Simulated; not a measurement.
# RuPt3: the cost of one run

Program: an electronic-structure code. Level of theory: DFT PBE, scalar-relativistic, plane waves, PAW. These are calculated values, not measurements.

1 further run of the same task is left out (it didn't finish).

**1. Starting point**

The structure is cubic, space group Pm-3m (No. 221). Conventional cell: a = 3.929 Å, b = 3.929 Å, c = 3.929 Å, α = 90.00°, β = 90.00°, γ = 90.00°. Ru (site symmetry m-3m) is surrounded by 12 Pt at 2.78 Å. Pt (site symmetry 4/mmm) has 8 Pt at 2.78 Å and 4 Ru at 2.78 Å as nearest neighbours.

As a file:

```
Ru Pt
1.0
     3.92852    0.00000    0.00000
     0.00000    3.92852    0.00000
     0.00000    0.00000    3.92852
Ru Pt
1 3
Direct
  0.50000 0.50000 0.50000
  0.00000 0.00000 0.50000
  0.00000 0.50000 0.00000
  0.50000 0.00000 0.00000
```

The cell was relaxed beforehand at this level, from a database cell with other species swapped in; it needn't be the stable form of this composition. At a tolerance of 0.05 Å it has space group Pm-3m (No. 221); it has 15.16 Å³/atom, an uncorrected energy of +0.07 eV/atom over the elements.

**2. Static run: bands, density of states and charges**

File input.yaml:

```yaml
crystal:
  lattice:
    - [3.9285185832, 0.0, 0.0]
    - [0.0, 3.9285185832, 0.0]
    - [0.0, 0.0, 3.9285185832]
  atoms:
    - { symbol: Ru, position: [0.5, 0.5, 0.5] }
    - { symbol: Pt, position: [0.0, 0.0, 0.5] }
    - { symbol: Pt, position: [0.0, 0.5, 0.0] }
    - { symbol: Pt, position: [0.5, 0.0, 0.0] }
basis:
  ecutwfc: 420
kpoints:
  mp_grid: { grid: [12, 12, 12] }
  band_path:
    path:
      - [[0.0, 0.0, 0.0], [0.0, 0.5, 0.0], [0.5, 0.5, 0.0], [0.0, 0.0, 0.0], [0.5, 0.5, 0.5], [0.0, 0.5, 0.0]]
      - [[0.5, 0.5, 0.5], [0.5, 0.5, 0.0]]
    npoints: 14
hamiltonian:
  xc: pbe
scf:
  occupations: { method: gaussian, width: 0.1 }
  n_extra_bands: 10
output:
  forces: true
  stress: true
  eigenvalues: true
  populations: true
  dos: { projected: true, de: 0.02, nscf_kmesh: { grid: [15, 15, 15] } }
  bader: true
  write_density: true
  write_potential: true
  elf: true
  volumetric_format: npy
checkpoint:
  read: start.run
  write: ck
  compress: false
  write_wavefunctions: false
  write_every: 100000
```

Launch:

```bash
$ dft run input.yaml --threads 1 --pin off --max-ram 2560MiB --backend cpu --events-out ev --progress --plain --runs-dir out
```

**Question.** How long does this run take on 1 thread of Intel Xeon 6975P-C (Granite Rapids), shared host, and how much memory does it need?

About 28 s, with a peak of 0.52 GiB.
